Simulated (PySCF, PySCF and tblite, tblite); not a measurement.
**C₆H₁₁F: a scan of pseudorotation**

Aim: follow energy and NMR parameters of C₆H₁₁F (`C[C@@H]1CC[C@@H](F)C1`) along pseudorotation.

Programs: PySCF 2.14.0 with density-fitted response routines of our own, and tblite 0.8.0. All values are computed, except where a source is named. Atoms count from 0 throughout.

## (1) The molecule as given

18 atoms, charge 0, multiplicity 1; geometry from: force field or distance geometry start.

Bonds of the start (Å): C0–C1 1.53, C0–H7 1.10, C0–H8 1.09, C0–H9 1.09, C1–C2 1.52, C1–C6 1.53, C1–H10 1.09, C2–C3 1.54, C2–H11 1.09, C2–H12 1.09, C3–C4 1.53, C3–H13 1.09, C3–H14 1.09, C4–C6 1.51, C4–F5 1.37, C4–H15 1.10, C6–H16 1.10, C6–H17 1.10.

## (2) GFN2-xTB relaxation, start minimum

What the job is given:

```
{"job": {"xc": "GFN2-xTB", "basis": "xTB", "kind": "relax"}, "charge": 0, "multiplicity": 1}
C      1.992000    -0.073300     0.777200
C      0.774600    -0.166700    -0.153000
C      0.066200     1.162100    -0.341500
C     -1.435100     0.839900    -0.467500
C     -1.522000    -0.686700    -0.409500
F     -1.396400    -1.164400    -1.687400
C     -0.304800    -1.103900     0.383700
H      1.704400     0.294600     1.776500
H      2.731200     0.618400     0.369300
H      2.456100    -1.049700     0.902600
H      1.113800    -0.539800    -1.123700
H      0.216000     1.846600     0.497900
H      0.415300     1.671200    -1.237000
H     -1.963100     1.266500     0.391400
H     -1.867500     1.248300    -1.377000
H     -2.467500    -1.052300     0.004500
H     -0.476700    -0.943100     1.461300
H     -0.045300    -2.161600     0.220500
```

The run is started by

```bash
$ OMP_NUM_THREADS=1 python ens_run.py task.json out
```

One launch serves the whole session.

Standard output:

```text
step      E/eV     max force
  0    -631.50930    0.972
  1    -631.54066    0.303
  2    -631.54819    0.224
  3    -631.55407    0.167
  4    -631.55774    0.137
  5    -631.55948    0.080
  6    -631.56029    0.069
  7    -631.56096    0.069
  8    -631.56150    0.061
  9    -631.56185    0.041
 10    -631.56207    0.045
 11    -631.56227    0.046
 12    -631.56253    0.045
 13    -631.56287    0.045
 14    -631.56322    0.043
 15    -631.56354    0.044
 16    -631.56382    0.041
 17    -631.56411    0.039
 18    -631.56442    0.039
 19    -631.56473    0.049
 20    -631.56504    0.051
 21    -631.56542    0.054
 22    -631.56591    0.063
 23    -631.56649    0.066
 24    -631.56703    0.059
 25    -631.56751    0.048
 26    -631.56801    0.048
 27    -631.56862    0.069
 28    -631.56924    0.075
 29    -631.56974    0.067
 30    -631.57017    0.048
 31    -631.57061    0.064
 32    -631.57114    0.072
 33    -631.57174    0.054
 34    -631.57231    0.045
 35    -631.57284    0.053
 36    -631.57355    0.064
 37    -631.57463    0.105
 38    -631.56561    0.469
 39    -631.57619    0.082
 40    -631.57703    0.074
 41    -631.57911    0.167
 42    -631.57983    0.106
 43    -631.58216    0.063
 44    -631.58499    0.114
 45    -631.58607    0.093
 46    -631.58718    0.089
 47    -631.58933    0.095
 48    -631.59029    0.089
 49    -631.59126    0.079
 50    -631.59226    0.061
 51    -631.59298    0.052
 52    -631.59369    0.049
 53    -631.59409    0.042
 54    -631.59436    0.034
 55    -631.59459    0.028
 56    -631.59479    0.027
 57    -631.59493    0.023
 58    -631.59502    0.018
 59    -631.59511    0.016
 60    -631.59518    0.016
 61    -631.59524    0.017
 62    -631.59528    0.016
 63    -631.59532    0.017
 64    -631.59536    0.015
 65    -631.59540    0.012
 66    -631.59543    0.015
 67    -631.59547    0.016
 68    -631.59553    0.015
 69    -631.59559    0.018
 70    -631.59565    0.018
 71    -631.59571    0.016
 72    -631.59576    0.019
 73    -631.59580    0.018
 74    -631.59584    0.017
 75    -631.59589    0.017
 76    -631.59593    0.016
 77    -631.59597    0.011
 78    -631.59600    0.012
 79    -631.59602    0.012
 80    -631.59606    0.016
 81    -631.59611    0.018
 82    -631.59617    0.019
 83    -631.59623    0.019
 84    -631.59629    0.018
 85    -631.59636    0.020
 86    -631.59643    0.018
 87    -631.59648    0.015
 88    -631.59651    0.011
 89    -631.59653    0.011
 90    -631.59655    0.008
 91    -631.59656    0.007
 92    -631.59656    0.005
 93    -631.59657    0.005
 94    -631.59657    0.006
 95    -631.59658    0.003
 96    -631.59658    0.002
```

Relaxing gained 0.087 eV and moved the atoms by 0.37 Å on average (rms).

## (3) Relaxed scan, pseudorotation

What the job is given:

```
{"job": {"xc": "GFN2-xTB", "basis": "xTB", "coordinate": [["phase", [1, 2, 3, 4, 6], 1]], "kind": "drive"}, "charge": 0, "multiplicity": 1}
C      2.045895    -0.081310     0.712949
C      0.789521    -0.115117    -0.142861
C      0.015040     1.205296    -0.150844
C     -1.371247     0.824278    -0.675748
C     -1.575649    -0.646063    -0.278443
F     -1.840596    -1.400480    -1.409826
C     -0.263502    -1.107578     0.359286
H      1.799765     0.168274     1.743244
H      2.741808     0.664506     0.335852
H      2.540821    -1.049620     0.702488
H      1.058989    -0.375137    -1.171160
H     -0.060505     1.586269     0.869459
H      0.492447     1.966369    -0.765596
H     -2.155582     1.466478    -0.279075
H     -1.398559     0.885691    -1.764130
H     -2.441439    -0.802699     0.373546
H     -0.343414    -1.045454     1.445293
H     -0.042552    -2.137386     0.083911
```

Standard output:

```text
point  coordinate     E/eV
  0    107.900     -631.59421
  1    125.900     -631.58437
  2    143.900     -631.57190
  3    161.900     -631.56108
  4    179.900     -631.55294
  5    197.900     -631.54573
  6    216.000     -631.54051
  7    234.100     -631.54303
  8    252.100     -631.55560
  9    270.100     -631.56978
 10    288.000     -631.57607
 11    306.000     -631.57531
 12    323.900     -631.57178
 13    341.900     -631.56369
 14    359.900     -631.55290
 15    378.000     -631.54826
 16    396.100     -631.55451
 17    414.100     -631.56969
 18    432.100     -631.58646
 19    450.000     -631.59513
```

The highest point is number 6, 1.2 kcal/mol above the first.

## (4) Shieldings, coordinate held at 359.9: PBE/pcSseg-1 in benzene

What the job is given:

```
{"job": {"kind": "nmr", "xc": "PBE", "basis": "pcSseg-1", "solvent": "benzene", "every": 2, "scf": {"conv": 0.001, "max_cycle": 60}, "pop": false}, "charge": 0, "multiplicity": 1}
C      1.807526     0.146208     0.956860
C      0.873111    -0.125159    -0.217595
C      0.028853     1.113611    -0.586668
C     -1.406258     0.785430    -0.172095
C     -1.498102    -0.722690    -0.360499
F     -1.680873    -1.019580    -1.700248
C     -0.142734    -1.238215     0.110329
H      1.243257     0.481066     1.824889
H      2.530467     0.917065     0.698580
H      2.352446    -0.755754     1.227391
H      1.478296    -0.422012    -1.077066
H      0.395242     2.012276    -0.093739
H      0.062335     1.278744    -1.663554
H     -1.572585     1.013064     0.881061
H     -2.147364     1.313993    -0.768768
H     -2.345942    -1.183778     0.157396
H     -0.187297    -1.408399     1.185945
H      0.103891    -2.179913    -0.376945
```

Standard output:

```text
final grid: 137944 points
cycle   1  E = -334.5357938032  dE =  5.284e-01  |g| = 6.957e-01  |ddm| = 3.649e+00
cycle   2  E = -334.3744445687  dE =  1.613e-01  |g| = 1.121e+00  |ddm| = 1.606e+00
cycle   3  E = -334.6466389225  dE = -2.722e-01  |g| = 9.536e-02  |ddm| = 1.057e+00
cycle   4  E = -334.6480965706  dE = -1.458e-03  |g| = 4.397e-02  |ddm| = 1.015e-01
cycle   5  E = -334.6484668791  dE = -3.703e-04  |g| = 8.342e-03  |ddm| = 3.698e-02
converged SCF energy = -334.6484668791

GIAO shielding tensors (ppm)
atom      isotropic    diamagn.    paramagn.     s11        s22        s33       span
  0 C      156.758     246.499     -89.742    139.073    150.703    180.497     41.425
  1 C      147.197     246.295     -99.099    118.450    159.757    163.384     44.933
  2 C      146.950     247.274    -100.324    113.285    151.071    176.494     63.209
  3 C      145.354     249.057    -103.703    121.692    144.789    169.580     47.888
  4 C       76.875     244.891    -168.017     46.762     69.679    114.184     67.422
  5 F      361.457     474.822    -113.365    297.924    376.750    409.696    111.771
  6 C      135.107     248.671    -113.564    111.251    134.338    159.732     48.481
  7 H       30.884      30.698       0.187     27.290     29.670     35.692      8.402
  8 H       30.386      29.272       1.114     25.898     27.836     37.424     11.526
  9 H       30.509      29.242       1.267     25.859     28.336     37.332     11.474
 10 H       29.103      31.797      -2.695     25.866     26.670     34.771      8.905
 11 H       30.262      31.210      -0.948     25.771     29.391     35.625      9.853
 12 H       29.213      30.853      -1.640     24.920     27.460     35.258     10.339
 13 H       29.872      30.963      -1.091     25.906     28.005     35.705      9.799
 14 H       29.642      29.460       0.182     25.600     27.165     36.161     10.561
 15 H       26.108      29.607      -3.499     22.466     26.339     29.518      7.052
 16 H       30.330      31.612      -1.282     26.005     29.933     35.052      9.047
 17 H       29.225      30.308      -1.083     25.542     27.513     34.620      9.078
```

Wall time 16 s (1 thread of Arm Neoverse V2, shared host); peak memory 0.72 GiB.

In short: HOMO -7.18 eV, LUMO 0.62 eV; dipole 1.81 D.

The input is unsound on purpose (SCF threshold far too loose), so these values are not to be used.

## (5) Shieldings, coordinate held at 72.1: PBE/pcSseg-1 in benzene

What the job is given:

```
{"job": {"kind": "nmr", "xc": "PBE", "basis": "pcSseg-1", "solvent": "benzene", "every": 2, "scf": {"conv": 0.001, "max_cycle": 60}, "pop": false}, "charge": 0, "multiplicity": 1}
C      2.051989     0.037590     0.671062
C      0.786104    -0.078334    -0.163386
C     -0.054329     1.205010    -0.176364
C     -1.489652     0.757001    -0.496052
C     -1.505872    -0.769097    -0.339128
F     -1.534064    -1.363166    -1.590611
C     -0.199582    -1.125724     0.360350
H      1.807507     0.281310     1.703391
H      2.694961     0.820827     0.276170
H      2.604455    -0.899308     0.659133
H      1.053282    -0.340191    -1.191857
H     -0.018161     1.667839     0.811290
H      0.318759     1.927282    -0.899831
H     -2.213494     1.222759     0.170285
H     -1.764929     1.003805    -1.521211
H     -2.396226    -1.146484     0.175392
H     -0.325296    -1.023545     1.438853
H      0.105033    -2.145855     0.133379
```

Standard output:

```text
final grid: 137944 points
cycle   1  E = -334.5370719896  dE =  5.295e-01  |g| = 6.969e-01  |ddm| = 3.666e+00
cycle   2  E = -334.3783797227  dE =  1.587e-01  |g| = 1.119e+00  |ddm| = 1.603e+00
cycle   3  E = -334.6480637380  dE = -2.697e-01  |g| = 9.699e-02  |ddm| = 1.046e+00
cycle   4  E = -334.6495678546  dE = -1.504e-03  |g| = 4.516e-02  |ddm| = 1.010e-01
cycle   5  E = -334.6499592983  dE = -3.914e-04  |g| = 8.240e-03  |ddm| = 3.738e-02
converged SCF energy = -334.6499592983

GIAO shielding tensors (ppm)
atom      isotropic    diamagn.    paramagn.     s11        s22        s33       span
  0 C      160.676     245.031     -84.356    141.208    156.472    184.346     43.139
  1 C      143.575     247.252    -103.678    117.030    154.460    159.236     42.206
  2 C      145.106     248.126    -103.020    113.461    149.138    172.719     59.258
  3 C      143.659     248.827    -105.168    115.648    144.439    170.889     55.241
  4 C       78.253     244.553    -166.300     45.061     70.835    118.862     73.801
  5 F      344.565     474.650    -130.085    265.221    352.477    415.997    150.775
  6 C      133.449     249.015    -115.566    112.123    132.950    155.275     43.152
  7 H       31.070      30.045       1.025     27.623     29.225     36.362      8.740
  8 H       30.227      28.830       1.398     25.668     27.885     37.129     11.461
  9 H       30.236      28.843       1.393     25.619     27.872     37.218     11.599
 10 H       29.263      32.446      -3.184     25.827     28.328     33.633      7.805
 11 H       30.548      31.851      -1.303     25.663     30.335     35.645      9.982
 12 H       29.526      30.823      -1.297     25.167     27.884     35.528     10.362
 13 H       29.336      29.720      -0.384     24.826     27.818     35.363     10.537
 14 H       29.509      29.551      -0.042     25.240     28.005     35.283     10.043
 15 H       26.096      29.541      -3.446     22.606     26.138     29.543      6.936
 16 H       30.464      31.994      -1.530     26.706     29.580     35.106      8.400
 17 H       29.504      30.887      -1.383     25.833     27.723     34.956      9.123
```

It took 16 s on 1 thread of Arm Neoverse V2, shared host; peak memory 0.74 GiB.

This run: HOMO -7.18 eV, LUMO 0.68 eV; dipole 1.82 D.

The input is unsound on purpose (SCF threshold far too loose), so these values are not to be used.

## (6) Shieldings, coordinate held at 143.9: PBE/pcSseg-1 in benzene

What the job is given:

```
{"job": {"kind": "nmr", "xc": "PBE", "basis": "pcSseg-1", "solvent": "benzene", "every": 2, "scf": {"conv": 0.001, "max_cycle": 60}, "pop": false}, "charge": 0, "multiplicity": 1}
C      1.962332    -0.038928     0.846851
C      0.834422    -0.083626    -0.174629
C      0.009117     1.209676    -0.212569
C     -1.333965     0.771879    -0.782907
C     -1.582951    -0.563017    -0.083125
F     -2.391759    -1.381527    -0.847185
C     -0.196445    -1.192223     0.116091
H      1.567012     0.127688     1.847044
H      2.652538     0.767923     0.610423
H      2.515798    -0.975296     0.845211
H      1.268565    -0.248165    -1.165333
H     -0.128095     1.589920     0.801470
H      0.484013     1.986172    -0.809539
H     -2.132170     1.490835    -0.606594
H     -1.255170     0.593310    -1.856355
H     -2.114921    -0.429048     0.865754
H     -0.086012    -1.571028     1.131592
H     -0.085889    -2.032974    -0.567527
```

Standard output:

```text
final grid: 137944 points
cycle   1  E = -334.5364095121  dE =  5.289e-01  |g| = 6.918e-01  |ddm| = 3.664e+00
cycle   2  E = -334.3924374817  dE =  1.440e-01  |g| = 1.081e+00  |ddm| = 1.585e+00
cycle   3  E = -334.6462688892  dE = -2.538e-01  |g| = 8.244e-02  |ddm| = 1.006e+00
cycle   4  E = -334.6473374227  dE = -1.069e-03  |g| = 4.106e-02  |ddm| = 8.776e-02
cycle   5  E = -334.6476702360  dE = -3.328e-04  |g| = 7.877e-03  |ddm| = 3.431e-02
converged SCF energy = -334.6476702360

GIAO shielding tensors (ppm)
atom      isotropic    diamagn.    paramagn.     s11        s22        s33       span
  0 C      158.180     245.699     -87.519    141.340    150.832    182.368     41.027
  1 C      144.612     247.214    -102.602    121.347    152.250    160.238     38.891
  2 C      144.790     248.667    -103.877    115.816    146.176    172.379     56.562
  3 C      142.242     249.319    -107.077    114.190    150.584    161.952     47.762
  4 C       79.023     245.624    -166.601     30.865     70.920    135.285    104.421
  5 F      360.303     470.131    -109.828    340.668    363.914    376.328     35.660
  6 C      137.699     248.834    -111.135    107.210    136.410    169.478     62.268
  7 H       31.045      30.368       0.676     27.623     29.473     36.038      8.414
  8 H       30.462      29.032       1.429     26.029     28.087     37.269     11.240
  9 H       30.279      28.998       1.280     25.903     27.847     37.086     11.184
 10 H       29.264      32.366      -3.102     26.246     27.546     34.001      7.756
 11 H       30.544      32.138      -1.594     26.440     30.057     35.135      8.695
 12 H       29.692      30.873      -1.181     25.563     27.798     35.715     10.152
 13 H       29.440      29.557      -0.117     25.681     27.233     35.407      9.726
 14 H       29.770      30.744      -0.974     26.688     28.163     34.458      7.771
 15 H       26.014      30.151      -4.136     23.289     26.632     28.122      4.834
 16 H       29.834      31.509      -1.675     25.651     30.013     33.839      8.189
 17 H       29.460      30.793      -1.333     25.841     28.169     34.370      8.528
```

It took 16 s on 1 thread of Arm Neoverse V2, shared host; peak memory 0.74 GiB.

Key values: HOMO -7.13 eV, LUMO 0.58 eV; dipole 1.96 D.

The input is unsound on purpose (SCF threshold far too loose), so these values are not to be used.

## (7) Shieldings, coordinate held at 216: PBE/pcSseg-1 in benzene

What the job is given:

```
{"job": {"kind": "nmr", "xc": "PBE", "basis": "pcSseg-1", "solvent": "benzene", "every": 2, "scf": {"conv": 0.001, "max_cycle": 60}, "pop": false}, "charge": 0, "multiplicity": 1}
C      1.583739     0.020930     1.144741
C      0.946906    -0.107798    -0.237060
C      0.142781     1.158030    -0.610481
C     -1.344307     0.778402    -0.558664
C     -1.386455    -0.585614     0.128149
F     -2.476004    -1.322562    -0.288287
C     -0.075292    -1.248600    -0.279283
H      0.825910     0.196753     1.904500
H      2.287077     0.850948     1.160434
H      2.124159    -0.887875     1.400623
H      1.744390    -0.286813    -0.963190
H      0.360212     1.959548     0.095134
H      0.412298     1.513373    -1.604166
H     -1.946589     1.519547    -0.036349
H     -1.751478     0.659403    -1.563628
H     -1.485318    -0.500361     1.216237
H      0.193845    -2.078853     0.371367
H     -0.189306    -1.627092    -1.296377
```

Standard output:

```text
final grid: 137944 points
cycle   1  E = -334.5362252263  dE =  5.270e-01  |g| = 6.871e-01  |ddm| = 3.656e+00
cycle   2  E = -334.3946112985  dE =  1.416e-01  |g| = 1.071e+00  |ddm| = 1.595e+00
cycle   3  E = -334.6448796811  dE = -2.503e-01  |g| = 7.417e-02  |ddm| = 1.011e+00
cycle   4  E = -334.6457631997  dE = -8.835e-04  |g| = 3.535e-02  |ddm| = 8.095e-02
cycle   5  E = -334.6460075487  dE = -2.443e-04  |g| = 8.338e-03  |ddm| = 3.100e-02
converged SCF energy = -334.6460075487

GIAO shielding tensors (ppm)
atom      isotropic    diamagn.    paramagn.     s11        s22        s33       span
  0 C      155.241     247.503     -92.262    129.258    155.208    181.257     51.999
  1 C      147.352     247.436    -100.085    124.682    157.253    160.119     35.437
  2 C      149.578     248.169     -98.591    121.699    149.625    177.410     55.711
  3 C      146.413     248.646    -102.234    113.474    153.971    171.793     58.318
  4 C       80.553     245.315    -164.762     29.244     72.064    140.352    111.107
  5 F      377.666     469.535     -91.869    353.337    381.497    398.165     44.827
  6 C      137.477     248.647    -111.170    111.636    142.126    158.670     47.034
  7 H       30.760      31.125      -0.364     26.843     30.352     35.085      8.242
  8 H       30.623      29.719       0.904     26.413     28.234     37.222     10.810
  9 H       30.608      29.739       0.869     26.196     28.081     37.547     11.351
 10 H       29.311      31.779      -2.468     25.588     27.196     35.149      9.561
 11 H       30.307      31.426      -1.119     25.694     29.698     35.528      9.834
 12 H       29.276      30.547      -1.270     24.828     27.731     35.270     10.442
 13 H       29.302      29.629      -0.327     25.507     27.415     34.984      9.477
 14 H       29.807      30.200      -0.393     25.842     28.430     35.150      9.308
 15 H       25.894      30.613      -4.718     22.692     26.999     27.992      5.300
 16 H       29.777      31.165      -1.388     26.342     28.556     34.433      8.090
 17 H       29.661      31.209      -1.547     26.492     27.967     34.525      8.034
```

Run time: 16 s. Hardware: 1 thread of Arm Neoverse V2, shared host; peak memory 0.74 GiB.

Key values: HOMO -7.10 eV, LUMO 0.50 eV; dipole 2.01 D.

The input is unsound on purpose (SCF threshold far too loose), so these values are not to be used.

(Continued in part 2 of 4.)
